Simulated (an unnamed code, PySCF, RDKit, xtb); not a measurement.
**C3H8Cl2Ge: a search for the lowest isomer**

Only the formula C3H8Cl2Ge is given. Aim: find the structure of lowest free energy at 298.15 K, then its properties.

The funnel: GFN2-xTB relaxations, single points with a density functional, relaxations at B3LYP/6-31G*, harmonic vibrations, and a last energy at a higher level. All values are calculated.

4 further runs of the same task are left out: 4 set aside as unsound or not needed.

### 1 Drawing up candidates

All bonding patterns within simple valence rules are listed by program: one Lewis structure each, at most two rings and one unusual centre or charged pair. O–O, O–halogen and N–halogen bonds and N–N–N chains are not drawn. That gives 32 candidates.

c040 [CH3][Ge@H]([Cl])[CH2]CCl; c075 ClC[CH2][GeH2][CH2]Cl; c131 [CH3][GeH2][CH2]C(Cl)Cl; c251 [CH3][Ge]([CH3])([Cl])[CH2]Cl; c257 ClCC[C@H](Cl)[GeH3]; c343 C[C@](Cl)([GeH3])CCl; c348 CC[CH2][GeH]([Cl])[Cl]; c390 C[C@H]([GeH3])C(Cl)Cl; c403 [CH3][GeH2][C@H](Cl)CCl; c406 CC(Cl)(Cl)[CH2][GeH3]; c421 C[CH2][Ge]([CH3])([Cl])[Cl]; c437 C[CH](C)[GeH]([Cl])[Cl]; c456 ClC[C@H](Cl)[CH2][GeH3]; c465 [CH3][GeH]([CH3])[CH](Cl)Cl; c466 ClC(Cl)C[CH2][GeH3]; c503 ClCC[CH2][GeH2][Cl]; c532 C[C@@H](Cl)[C@H](Cl)[GeH3]; c570 C[C@H](Cl)[CH2][GeH2][Cl]; c582 CC[C@H](Cl)[GeH2][Cl]; c660 [CH2+][Ge-]([CH3])([CH3])([Cl])[Cl]; c681 [CH3][GeH]([CH2]Cl)[CH2]Cl; c732 CC[C](Cl)(Cl)[GeH3]; c750 C[C@H](Cl)[GeH2][CH2]Cl; c786 C[CH2][Ge@H]([Cl])[CH2]Cl; c797 C[C@@H](Cl)[Ge@H]([CH3])[Cl]; c800 C[C@H](Cl)[C@H](Cl)[GeH3]; c888 C[C@H](CCl)[GeH2][Cl]; c890 ClC[CH]([GeH3])CCl; c932 C[C@H](Cl)[Ge@H]([CH3])[Cl]; c955 C[CH2][GeH2][CH](Cl)Cl; c979 C[C](C)(Cl)[GeH2][Cl]; c999 [CH3][GeH2][C](C)(Cl)Cl.

Candidates are built by distance geometry, with a force field where one applies, in up to four conformers (letters a to d). 1 start with atoms placed at random is added, to find patterns that the rules miss.

Q: Predict the outcome of this search (final energies at CCSD(T)/def2-SVP + MP2/def2-TZVPP - MP2/def2-SVP).

| quantity | value |
| --- | --- |
| lowest structure found | C[CH2][Ge]([CH3])([Cl])[Cl], singlet, C1 |
| next finalist | C[CH](C)[GeH]([Cl])[Cl], singlet, 10.7 kcal/mol higher in G |
| share at equilibrium, among the finalists | 100.0 % |
| harmonic wavenumbers, lowest and highest (B3LYP/6-31G*) | 51 and 3172 cm⁻¹ |
| rotational constants, same geometry | 0.05572, 0.04216, 0.03453 cm⁻¹ |
| dipole moment (PBE0/def2-SVPD) | 3.59 D |
| HOMO energy (PBE0/def2-SVPD) | -8.38 eV |
| LUMO energy (PBE0/def2-SVPD) | -0.51 eV |
| HOMO–LUMO gap (PBE0/def2-SVPD) | 7.87 eV |
| lowest excitation (TD-B3LYP/def2-SVPD) | 6.39 eV (f = 0.074) |
| lowest triplet excitation, same level, Tamm-Dancoff | 5.86 eV |
| vertical ionisation energy | 10.13 eV |
| vertical electron affinity | -0.90 eV (unbound: the value depends on the basis) |
| vertical triplet less singlet | +6.20 eV |

`C[CH2][Ge]([CH3])([Cl])[Cl]` comes out lowest. Among the finalists first place is clear (10.7 kcal/mol); structures outside the list aren't covered. HF/STO-3G, r2SCAN-D4/def2-SVP, B3LYP/6-31G*, HF/def2-SVP and MP2/def2-SVP already put its bonding pattern lowest among the structures in one piece; GFN2-xTB favours the singlet CC[CH2][GeH]([Cl])[Cl]. One minimum inside the window was never screened. The search is not exhaustive (a finite list of starts, one conformer a finalist), so a lower isomer can't be ruled out. Patterns outside the rules of the enumeration were met only by chance.

One program was a development build of the unnamed code.
